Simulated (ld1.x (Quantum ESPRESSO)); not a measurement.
# Cd: generating and testing an ultrasoft potential

Do these settings give a usable potential? It is generated, then checked for transferability, scattering, ghosts and hardness.

Method: ld1.x (Quantum ESPRESSO) 7.5, PBEsol, scalar-relativistic.

## 1. The atom and the settings

Typed settings, in words:

| Quantity | Value |
| --- | --- |
| element | cadmium (Cd, Z = 48) |
| type | ultrasoft |
| frozen core | [Ar] 3d10 4s2 |
| valence charge | 18 |
| reference configuration | 4p6 4d10 5s2 5p0 |
| partial waves | 5s (bound): rcut 2.05, rcutus 2.50 bohr; 5s channel at 0.75 Ry: rcut 2.05, rcutus 2.50 bohr; 4p (bound): rcut 1.80, rcutus 2.00 bohr; 5p (bound, empty): rcut 1.80, rcutus 2.00 bohr; 4d (bound): rcut 1.45, rcutus 1.70 bohr; 4d channel at 1.2 Ry: rcut 1.45, rcutus 1.70 bohr; 4f channel at 0.15 Ry: rcut 2.20, rcutus 2.55 bohr; 4f channel at 2.65 Ry: rcut 2.20, rcutus 2.55 bohr |
| local potential | all-electron potential smoothed inside 1.40 bohr (lloc = -1) |
| core correction | Bessel-smoothed model core inside 0.80 bohr |
| augmentation charge | PSQ, radius 1.35 bohr |

The outer shells as boxes (Hund's rule for the drawing; the calculation is spin-unpolarised):

```
[Ar] core
3d [↑↓][↑↓][↑↓][↑↓][↑↓]
4s [↑↓]
4p [↑↓][↑↓][↑↓]
4d [↑↓][↑↓][↑↓][↑↓][↑↓]
5s [↑↓]
5p [  ][  ][  ]
```

The nodes and maxima of the atom's own shells, from an earlier all-electron run, set the scale for the radii.

All-electron outer shells of the reference configuration (PBEsol, scalar-relativistic, ld1.x):

```json
{"shell": "3d", "level (eV)": "-393.64", "outermost node (bohr)": "–", "outermost maximum (bohr)": "0.27"}
{"shell": "4s", "level (eV)": "-105.81", "outermost node (bohr)": "0.43", "outermost maximum (bohr)": "0.79"}
{"shell": "4p", "level (eV)": "-66.89", "outermost node (bohr)": "0.43", "outermost maximum (bohr)": "0.84"}
{"shell": "4d", "level (eV)": "-11.73", "outermost node (bohr)": "0.42", "outermost maximum (bohr)": "0.98"}
{"shell": "5s", "level (eV)": "-5.70", "outermost node (bohr)": "1.07", "outermost maximum (bohr)": "2.32"}
{"shell": "5p", "level (eV)": "-1.14", "outermost node (bohr)": "1.20", "outermost maximum (bohr)": "3.29"}
```

## 2. Generating the potential

Cd.in

```
 &input
   title='Cd', zed=48., rel=1, dft='PBESOL', iswitch=3,
   config='[Kr] 4d10 4f-2 5s2 5p0',
   nld=4, rlderiv=2.75, eminld=-7.0, emaxld=5.0, deld=0.02
 /
 &inputp
   pseudotype=3, tm=.true., lloc=-1, rcloc=1.40,
   nlcc=.true., new_core_ps=.true., rcore=0.80,
   which_augfun='PSQ', rmatch_augfun=1.35,
   file_pseudopw='Cd.UPF', file_wfcaegen='ae.wfc', file_wfcncgen='nc.wfc', file_beta='beta', file_chi='chi', file_wfcusgen='us.wfc'
 /
8
5S  1  0   2.00   0.00  2.05  2.50  0.0
5S  1  0   0.00   0.75  2.05  2.50  0.0
4P  2  1   6.00   0.00  1.80  2.00  0.0
5P  3  1   0.00   0.00  1.80  2.00  0.0
4D  3  2  10.00   0.00  1.45  1.70  0.0
4D  3  2   0.00   1.20  1.45  1.70  0.0
4F  4  3  -2.00   0.15  2.20  2.55  0.0
4F  4  3  -2.00   2.65  2.20  2.55  0.0
 &test
   configts(1)='4p6 4d10 5s2 5p0'
 /
```

Launch:

```console
$ ld1.x < Cd.in > Cd.out
```

Output in Cd.out (without the banner and most projector matrices):

```text
     Program LD1 v.7.5
     --------------------------- All-electron run ----------------------------

     Cd
     scalar relativistic calculation

     atomic number is 48.00
     dft =PBESOL   lsd =0 sic =0 latt =0  beta=0.20 tr2=1.0E-14
     Exchange-correlation= PBESOL
                           (   1   4  10   8   0   0   0)
     mesh =1239 r(mesh) =  99.86297 a.u. xmin = -7.00 dx = 0.01250
     1 Ry =  13.60569312 eV, c = 137.03599908

     n l     nl                  e(Ry)          e(Ha)          e(eV)
     1 0     1S 1( 2.00)     -1948.5419      -974.2710    -26511.2638
     2 0     2S 1( 2.00)      -289.3024      -144.6512     -3936.1598
     2 1     2P 1( 6.00)      -259.6343      -129.8172     -3532.5047
     3 0     3S 1( 2.00)       -53.9019       -26.9510      -733.3728
     3 1     3P 1( 6.00)       -44.1715       -22.0857      -600.9833
     4 0     4S 1( 2.00)        -7.7767        -3.8884      -105.8080
     4 1     4P 1( 6.00)        -4.9165        -2.4583       -66.8930
     3 2     3D 1(10.00)       -28.9323       -14.4661      -393.6440
     4 2     4D 1(10.00)        -0.8621        -0.4310       -11.7294
     5 0     5S 1( 2.00)        -0.4189        -0.2095        -5.6996
     5 1     5P 1( 0.00)        -0.0840        -0.0420        -1.1428

     final scf error:  6.7E-15 reached in  29 iterations

     Etot =  -11184.104612 Ry,   -5592.052306 Ha, -152167.495206 eV

     Ekin =   11637.178149 Ry,    5818.589075 Ha,  158331.874715 eV
     Encl =  -27047.275455 Ry,  -13523.637727 Ha, -367996.929648 eV
     Eh   =    4529.329114 Ry,    2264.664557 Ha,   61624.661972 eV
     Exc  =    -303.336420 Ry,    -151.668210 Ha,   -4127.102245 eV

     normalization and overlap integrals

     s(1S/1S) =  1.000000  <r> =   0.0304  <r2> =    0.0013  r(max) =   0.0196
     s(2S/2S) =  1.000000  <r> =   0.1317  <r2> =    0.0204  r(max) =   0.1112
     s(2P/2P) =  1.000000  <r> =   0.1149  <r2> =    0.0161  r(max) =   0.0888
     s(3S/3S) =  1.000000  <r> =   0.3586  <r2> =    0.1470  r(max) =   0.3259
     s(3P/3P) =  1.000000  <r> =   0.3573  <r2> =    0.1482  r(max) =   0.3178
     s(4S/4S) =  1.000000  <r> =   0.8789  <r2> =    0.8756  r(max) =   0.7916
     s(4P/4P) =  1.000000  <r> =   0.9602  <r2> =    1.0571  r(max) =   0.8427
     s(3D/3D) =  1.000000  <r> =   0.3348  <r2> =    0.1334  r(max) =   0.2668
     s(4D/4D) =  1.000000  <r> =   1.2908  <r2> =    2.0377  r(max) =   0.9790
     s(5S/5S) =  1.000000  <r> =   2.8796  <r2> =    9.6109  r(max) =   2.3194
     s(5P/5P) =  1.000000  <r> =   4.5063  <r2> =   24.6582  r(max) =   3.2914

     ------------------------ End of All-electron run ------------------------

     --------------------- Generating US pseudopotential ---------------------

      Generating local potential from pseudized AE potential:
      Matching radius rcloc =   1.4000

      Local pseudo, rcloc= 1.389 Estimated cut-off energy=    13.14 Ry

      Computing core charge for nlcc:

       r > 0.80 : true rho core
      Core charge pseudized with two Bessel functions
      Integrated core pseudo-charge :   6.22
      Wfc-us  5S rcutus= 2.469  Estimated cut-off energy=     7.42 Ry
      Wfc-us  5S rcutus= 2.469  Estimated cut-off energy=     9.79 Ry
      Wfc-us  4P rcutus= 2.021  Estimated cut-off energy=    21.91 Ry
      Wfc-us  5P rcutus= 2.021  Estimated cut-off energy=    16.71 Ry
      Wfc-us  4D rcutus= 1.697  Estimated cut-off energy=    40.72 Ry
      Wfc-us  4D rcutus= 1.697  Estimated cut-off energy=    66.02 Ry
      Wfc-us  4F rcutus= 2.531  Estimated cut-off energy=    21.74 Ry
      Wfc-us  4F rcutus= 2.531  Estimated cut-off energy=    25.84 Ry

     Q pseudized with Bessel functions
     Expected ecutrho=     285.6899 due to l1=  3   l2=  3

     ------------------- End of pseudopotential generation -------------------

     [... the all-electron block is printed once more ...]


     Computing logarithmic derivative in   2.74579
     Computing logarithmic derivative in   2.74579
     Computing the partial wave expansion
     R is outside the sphere for l=    0 j= 0.00
     R is outside the sphere for l=    0 j= 0.00
     R is outside the sphere for l=    1 j= 0.00
     R is outside the sphere for l=    1 j= 0.00
     R is outside the sphere for l=    2 j= 0.00
     R is outside the sphere for l=    2 j= 0.00
     R is outside the sphere for l=    3 j= 0.00
     R is outside the sphere for l=    3 j= 0.00

     ---------------------- Testing the pseudopotential ----------------------

     Cd
     scalar relativistic calculation

     atomic number is 48.00   valence charge is 18.00
     dft =PBESOL   lsd =0 sic =0 latt =0  beta=0.20 tr2=1.0E-14
     mesh =1239 r(mesh) =  99.86297 xmin = -7.00 dx = 0.01250

     n l     nl             e AE (Ry)        e PS (Ry)    De AE-PS (Ry)
     2 1     4P   1( 6.00)       -4.91654       -4.91654       -0.00000
     3 2     4D   1(10.00)       -0.86209       -0.86210        0.00000
     1 0     5S   1( 2.00)       -0.41891       -0.41891        0.00000
     3 1     5P   1( 0.00)       -0.08400       -0.08400       -0.00000

     eps = 7.2E-15  iter =  4

     Etot =  -11184.104612 Ry,   -5592.052306 Ha, -152167.495206 eV
     Etotps =  -272.213535 Ry,    -136.106768 Ha,   -3703.653828 eV

     Ekin =      53.983392 Ry,      26.991696 Ha,     734.481464 eV
     Encl =    -565.866461 Ry,    -282.933231 Ha,   -7699.005420 eV
     Ehrt =     226.078730 Ry,     113.039365 Ha,    3075.957820 eV
     Ecxc =     -43.347244 Ry,     -21.673622 Ha,    -589.769303 eV
     (Ecc =     -13.197790 Ry,      -6.598895 Ha,    -179.565078 eV)
     Epseu=      56.938048 Ry,      28.469024 Ha,     774.681611 eV

     ---------------------- End of pseudopotential test ----------------------
```

Wall time 3.1 s (1 thread of Neoverse-V1, shared host). (Generation and the later configuration tests together.)

All-electron and pseudo partial waves u(r) = r·R(r), from the program's wave files:

```csv
r (bohr),4p AE,4p PS,5p AE,5p PS
0.128,0.0687,0.0221,-0.0110,-0.0004
0.255,-0.6364,0.0844,0.1102,-0.0015
0.382,-0.2604,0.1781,0.0370,-0.0022
0.510,0.4211,0.2910,-0.0848,-0.0014
0.638,0.9143,0.4065,-0.1617,0.0026
0.765,1.1369,0.5083,-0.1783,0.0111
0.893,1.1595,0.5850,-0.1495,0.0256
1.020,1.0678,0.6271,-0.0943,0.0466
1.148,0.9252,0.6321,-0.0266,0.0746
1.275,0.7728,0.6023,0.0433,0.1089
1.402,0.6296,0.5450,0.1106,0.1483
1.530,0.5033,0.4697,0.1730,0.1915
1.658,0.3973,0.3878,0.2290,0.2361
1.785,0.3114,0.3100,0.2778,0.2796
1.912,0.2425,0.2425,0.3201,0.3202
2.040,0.1875,0.1875,0.3566,0.3566
2.168,0.1444,0.1444,0.3874,0.3874
2.295,0.1111,0.1111,0.4130,0.4130
2.422,0.0853,0.0853,0.4341,0.4341
2.550,0.0652,0.0652,0.4513,0.4513
2.678,0.0497,0.0497,0.4648,0.4648
2.805,0.0380,0.0380,0.4750,0.4750
2.932,0.0290,0.0290,0.4824,0.4824
3.060,0.0220,0.0220,0.4873,0.4873
3.188,0.0167,0.0167,0.4898,0.4898
3.315,0.0127,0.0127,0.4904,0.4904
```

## 3. Testing the new file in other configurations

Cd.test.in

```
 &input
   title='Cd', zed=48., rel=1, dft='PBESOL', iswitch=2,
   config='[Kr] 4d10 4f-2 5s2 5p0'
 /
 &test
   file_pseudo='Cd.UPF', nconf=8,
   configts(1)='4p6 4d10 5s2 5p0',
   configts(2)='4p6 4d10 5s1 5p0',
   configts(3)='4p6 4d10 5s0 5p0',
   configts(4)='4p6 4d9 5s0 5p0',
   configts(5)='4p6 4d8 5s0 5p0',
   configts(6)='4p6 4d10 5s1 5p1',
   configts(7)='4p6 4d10 5s1.5 5p0',
   configts(8)='4p5 4d10 5s2 5p0'
 /
```

Launch:

```console
$ ld1.x < Cd.test.in > Cd.test.out
```

Cd.test.out, the pseudopotential blocks, each with the warnings that came before it:

```text
     ---------------------- Testing the pseudopotential ----------------------

     Cd
     scalar relativistic calculation

     atomic number is 48.00   valence charge is 18.00
     dft =PBESOL   lsd =0 sic =0 latt =0  beta=0.20 tr2=1.0E-14
     mesh =1239 r(mesh) =  99.86297 xmin = -7.00 dx = 0.01250

     n l     nl             e AE (Ry)        e PS (Ry)    De AE-PS (Ry)
     2 1     4P   1( 6.00)       -4.91654       -4.91654       -0.00000
     3 2     4D   1(10.00)       -0.86209       -0.86210        0.00000
     1 0     5S   1( 2.00)       -0.41891       -0.41891        0.00000
     3 1     5P   1( 0.00)       -0.08400       -0.08400       -0.00000

     eps = 7.4E-15  iter =  4

     Etot =  -11184.104612 Ry,   -5592.052306 Ha, -152167.495206 eV
     Etotps =  -272.213535 Ry,    -136.106768 Ha,   -3703.653828 eV

     Ekin =      53.983392 Ry,      26.991696 Ha,     734.481464 eV
     Encl =    -565.866461 Ry,    -282.933231 Ha,   -7699.005420 eV
     Ehrt =     226.078730 Ry,     113.039365 Ha,    3075.957820 eV
     Ecxc =     -43.347244 Ry,     -21.673622 Ha,    -589.769303 eV
     (Ecc =     -13.197790 Ry,      -6.598895 Ha,    -179.565078 eV)
     Epseu=      56.938048 Ry,      28.469024 Ha,     774.681611 eV

     ---------------------- End of pseudopotential test ----------------------

     ---------------------- Testing the pseudopotential ----------------------

     Cd
     [...]
     n l     nl             e AE (Ry)        e PS (Ry)    De AE-PS (Ry)
     2 1     4P   1( 6.00)       -5.56824       -5.56812       -0.00012
     3 2     4D   1(10.00)       -1.50830       -1.50724       -0.00105
     1 0     5S   1( 1.00)       -0.96115       -0.96147        0.00032
     3 1     5P   1( 0.00)       -0.53706       -0.53720        0.00014

     eps = 3.6E-15  iter = 10

     Etot =  -11183.420454 Ry,   -5591.710227 Ha, -152158.186757 eV
     Etotps =  -271.529129 Ry,    -135.764564 Ha,   -3694.341998 eV
     dEtot_ae =       0.684158 Ry
     dEtot_ps =       0.684407 Ry,   Delta E=      -0.000248 Ry

     [...]
     ---------------------- End of pseudopotential test ----------------------

     ---------------------- Testing the pseudopotential ----------------------

     Cd
     [...]
     n l     nl             e AE (Ry)        e PS (Ry)    De AE-PS (Ry)
     2 1     4P   1( 6.00)       -6.30797       -6.30786       -0.00011
     3 2     4D   1(10.00)       -2.23716       -2.23469       -0.00247
     1 0     5S   1( 0.00)       -1.56003       -1.56120        0.00117
     3 1     5P   1( 0.00)       -1.06064       -1.06147        0.00084

     eps = 1.0E-16  iter = 11

     Etot =  -11182.163933 Ry,   -5591.081966 Ha, -152141.090921 eV
     Etotps =  -270.271702 Ry,    -135.135851 Ha,   -3677.233832 eV
     dEtot_ae =       1.940679 Ry
     dEtot_ps =       1.941834 Ry,   Delta E=      -0.001155 Ry

     [...]
     ---------------------- End of pseudopotential test ----------------------

     ---------------------- Testing the pseudopotential ----------------------

     Cd
     [...]
     n l     nl             e AE (Ry)        e PS (Ry)    De AE-PS (Ry)
     2 1     4P   1( 6.00)       -7.51040       -7.51024       -0.00016
     3 2     4D   1( 9.00)       -3.36669       -3.36813        0.00144
     1 0     5S   1( 0.00)       -2.36223       -2.36194       -0.00029
     3 1     5P   1( 0.00)       -1.76486       -1.76655        0.00169

     eps = 1.4E-15  iter = 10

     Etot =  -11179.371135 Ry,   -5589.685567 Ha, -152103.092966 eV
     Etotps =  -267.479009 Ry,    -133.739504 Ha,   -3639.237311 eV
     dEtot_ae =       4.733477 Ry
     dEtot_ps =       4.734527 Ry,   Delta E=      -0.001049 Ry

     [...]
     ---------------------- End of pseudopotential test ----------------------

     Warning: n=2, l=1 expected 0 nodes, found 1
     ---------------------- Testing the pseudopotential ----------------------

     Cd
     [...]
     n l     nl             e AE (Ry)        e PS (Ry)    De AE-PS (Ry)
     2 1     4P   1( 6.00)       -8.81390       -8.81264       -0.00126
     3 2     4D   1( 8.00)       -4.59324       -4.59701        0.00377
     1 0     5S   1( 0.00)       -3.23486       -3.23392       -0.00095
     3 1     5P   1( 0.00)       -2.54879       -2.55430        0.00551  !

     eps = 8.1E-17  iter =  9

     Etot =  -11175.399235 Ry,   -5587.699617 Ha, -152049.052515 eV
     Etotps =  -263.503691 Ry,    -131.751845 Ha,   -3585.150352 eV
     dEtot_ae =       8.705377 Ry
     dEtot_ps =       8.709845 Ry,   Delta E=      -0.004468 Ry

     [...]
     ---------------------- End of pseudopotential test ----------------------

     ---------------------- Testing the pseudopotential ----------------------

     Cd
     [...]
     n l     nl             e AE (Ry)        e PS (Ry)    De AE-PS (Ry)
     2 1     4P   1( 6.00)       -5.06223       -5.06202       -0.00020
     3 2     4D   1(10.00)       -1.00344       -1.00254       -0.00090
     1 0     5S   1( 1.00)       -0.51209       -0.51223        0.00015
     3 1     5P   1( 1.00)       -0.15234       -0.15234        0.00000

     eps = 1.1E-15  iter = 11

     Etot =  -11183.757014 Ry,   -5591.878507 Ha, -152162.765894 eV
     Etotps =  -271.865817 Ry,    -135.932908 Ha,   -3698.922871 eV
     dEtot_ae =       0.347598 Ry
     dEtot_ps =       0.347719 Ry,   Delta E=      -0.000121 Ry

     [...]
     ---------------------- End of pseudopotential test ----------------------

     ---------------------- Testing the pseudopotential ----------------------

     Cd
     [...]
     n l     nl             e AE (Ry)        e PS (Ry)    De AE-PS (Ry)
     2 1     4P   1( 6.00)       -5.22967       -5.22960       -0.00007
     3 2     4D   1(10.00)       -1.17307       -1.17260       -0.00047
     1 0     5S   1( 1.50)       -0.68142       -0.68152        0.00011
     3 1     5P   1( 0.00)       -0.29864       -0.29867        0.00003

     eps = 1.7E-15  iter = 10

     Etot =  -11183.830392 Ry,   -5591.915196 Ha, -152163.764258 eV
     Etotps =  -271.939240 Ry,    -135.969620 Ha,   -3699.921849 eV
     dEtot_ae =       0.274220 Ry
     dEtot_ps =       0.274295 Ry,   Delta E=      -0.000076 Ry

     [...]
     ---------------------- End of pseudopotential test ----------------------

     ---------------------- Testing the pseudopotential ----------------------

     Cd
     [...]
     n l     nl             e AE (Ry)        e PS (Ry)    De AE-PS (Ry)
     2 1     4P   1( 5.00)       -6.01477       -6.01172       -0.00305
     3 2     4D   1(10.00)       -1.87114       -1.87074       -0.00040
     1 0     5S   1( 2.00)       -1.08477       -1.08463       -0.00014
     3 1     5P   1( 0.00)       -0.61549       -0.61575        0.00027

     eps = 6.9E-15  iter = 13

     Etot =  -11178.656320 Ry,   -5589.328160 Ha, -152093.367421 eV
     Etotps =  -266.763276 Ry,    -133.381638 Ha,   -3629.499270 eV
     dEtot_ae =       5.448292 Ry
     dEtot_ps =       5.450259 Ry,   Delta E=      -0.001968 Ry

     [...]
     ---------------------- End of pseudopotential test ----------------------
```

The tests as a table, with energies relative to 4p6 4d10 5s2 5p0. A star marks tests that logged a warning. The frozen-core shift comes from a second all-electron run, not shown, with the core orbitals held at their reference shape; it is that run's ΔE less the relaxed one.

| valence configuration | charge | ΔE all-electron (eV) | error AE − PS (meV) | frozen-core shift (meV) |
| --- | --- | --- | --- | --- |
| 4p6 4d10 5s1 5p0 | +1 | 9.308 | -3.4 | +1.9 |
| 4p6 4d10 5s0 5p0 | +2 | 26.404 | -16 | +5.3 |
| 4p6 4d9 5s0 5p0 | +3 | 64.402 | -14 | +14 |
| 4p6 4d8 5s0 5p0 * | +4 | 118.443 | -61 | +65 |
| 4p6 4d10 5s1 5p1 | 0 | 4.729 | -1.6 | +0.8 |
| 4p6 4d10 5s1.5 5p0 | +0.5 | 3.731 | -1.0 | +0.8 |
| 4p5 4d10 5s2 5p0 | +1 | 74.128 | -27 | +58 |

## 4. Scattering by logarithmic derivatives

Taken from the files of the generation run. The phase is arctan(r·u′/u) with u = r·R, unwrapped, with energies in Ry. A pole is an energy at which the radial function vanishes at the test radius. The pseudo phase is shifted by a multiple of π to meet the all-electron one at the reference energy. Levels narrower than the energy grid can be missing from the poles. The last column is the largest difference on the grid between −1 and +1 Ry.

| channel | radius (bohr) | reference (Ry) | poles AE | poles PS | window around the reference with phases within 0.05 rad (Ry) | largest difference near zero (rad) |
| --- | --- | --- | --- | --- | --- | --- |
| s | 2.75 | -0.42 | 1.11 | 1.11 | below 3.9 | 0.000 |
| p | 2.75 | -0.08 | -4.90, 2.26 | -4.90, 2.21 | below 3.9 | 0.003 |
| d | 2.75 | -0.86 | -0.74, 4.40 | -0.74, 4.24 | the whole range | 0.000 |
| f | 2.75 | 0.15 | 3.19 | 3.18, 4.76 | below 3.7 | 0.000 |

Phases (rad) along the scan:

```csv
E (Ry),p AE,p PS,s AE,s PS
-7.00,1.427,1.427,1.425,1.424
-6.48,1.421,1.421,1.418,1.418
-5.96,1.413,1.413,1.410,1.410
-5.44,1.402,1.402,1.401,1.401
-4.92,-1.184,-1.184,1.390,1.390
-4.40,-1.748,-1.748,1.377,1.377
-3.88,-1.764,-1.765,1.361,1.360
-3.36,-1.782,-1.782,1.339,1.339
-2.84,-1.804,-1.804,1.309,1.309
-2.32,-1.834,-1.835,1.264,1.264
-1.80,-1.878,-1.878,1.187,1.187
-1.28,-1.949,-1.949,1.020,1.020
-0.76,-2.087,-2.087,0.453,0.453
-0.24,-2.454,-2.454,-0.903,-0.903
0.28,-3.564,-3.565,-1.363,-1.363
0.80,-4.314,-4.317,-1.517,-1.517
1.32,-4.548,-4.551,-1.600,-1.600
1.84,-4.656,-4.661,-1.662,-1.662
2.36,-4.723,-4.731,-1.722,-1.723
2.88,-4.777,-4.789,-1.796,-1.798
3.40,-4.828,-4.851,-1.911,-1.922
3.92,-4.887,-4.934,-2.162,-2.212
4.44,-4.973,-5.097,-2.946,-3.203
4.96,-5.133,-5.646,-4.004,-4.164
```

## 5. Cutoff and ghost test in a Bessel basis

This step uses the generator's waves and projectors in a separate script. Basis: spherical Bessel functions vanishing at 20 bohr, q² up to the cutoff; potential fixed at the reference.

All-electron valence levels (Ry): 5s -0.4189, 4p -4.9165, 5p -0.0840, 4d -0.8621. The lowest levels of each channel (Ry) by cutoff; the last column sums, over occupied levels, occupation times the distance from the level at 400 Ry. A positive value at high cutoff is not a bound level.

```csv
cutoff (Ry),s #1,s #2,p #1,p #2,d #1,f #1,Σ f·Δε (mRy)
8,-0.4192,0.0075,-3.3690,-0.0680,-0.0390,0.1132,17517.4
15,-8.6308,-0.4189,-4.8947,-0.0839,-0.5701,0.1132,3051.1
25,-13.8709,-0.4189,-4.9159,-0.0840,-0.8267,0.1132,357.7
40,-15.1453,-0.4189,-4.9165,-0.0840,-0.8614,0.1132,7.4
45,-15.2090,-0.4189,-4.9165,-0.0840,-0.8614,0.1132,7.2
60,-15.2844,-0.4189,-4.9165,-0.0840,-0.8620,0.1132,1.5
70,-15.2907,-0.4189,-4.9165,-0.0840,-0.8620,0.1132,0.9
90,-15.2930,-0.4189,-4.9165,-0.0840,-0.8621,0.1132,0.3
400,-15.2932,-0.4189,-4.9165,-0.0840,-0.8621,0.1132,0.0
```

The sum stays within 10 mRy from 40 Ry and within 1 mRy from 70 Ry. The sum leaves out empty levels, which can need more. Ghost test: ghost state, bound below the all-electron valence or empty levels of the same l: s at -208.1 eV.

## 6. Summary of results

| quantity | value |
| --- | --- |
| cutoffs for 10 and 1 mRy, occupied levels | 40 Ry and 70 Ry |
| bound ghosts | s at -208.07 eV |
| largest test error (AE − PS) | -61 meV, for 4p6 4d8 5s0 5p0 (this test logged a warning) |
| largest phase difference near zero energy, channels read | 0.003 rad |
| lowest eigenvalue of the overlap (Bessel basis) | 0.178 (s) |
| density cutoff estimated by the generator | 286 Ry |

In words: A bound ghost (s) makes it unfit for use: electrons can fall into a state that the atom doesn't have. By total energies transferability is fair: the largest error is 61 meV on 118.4 eV, for 4p6 4d8 5s0 5p0. The potential is of middling hardness: the looser tolerance needs 40 Ry. The slowest occupied level is 4d: taken alone it needs 40 Ry to come within 1 mRy, against 21 Ry for 4p. Near zero energy the phases of the channels with partial waves agree within 0.003 rad.
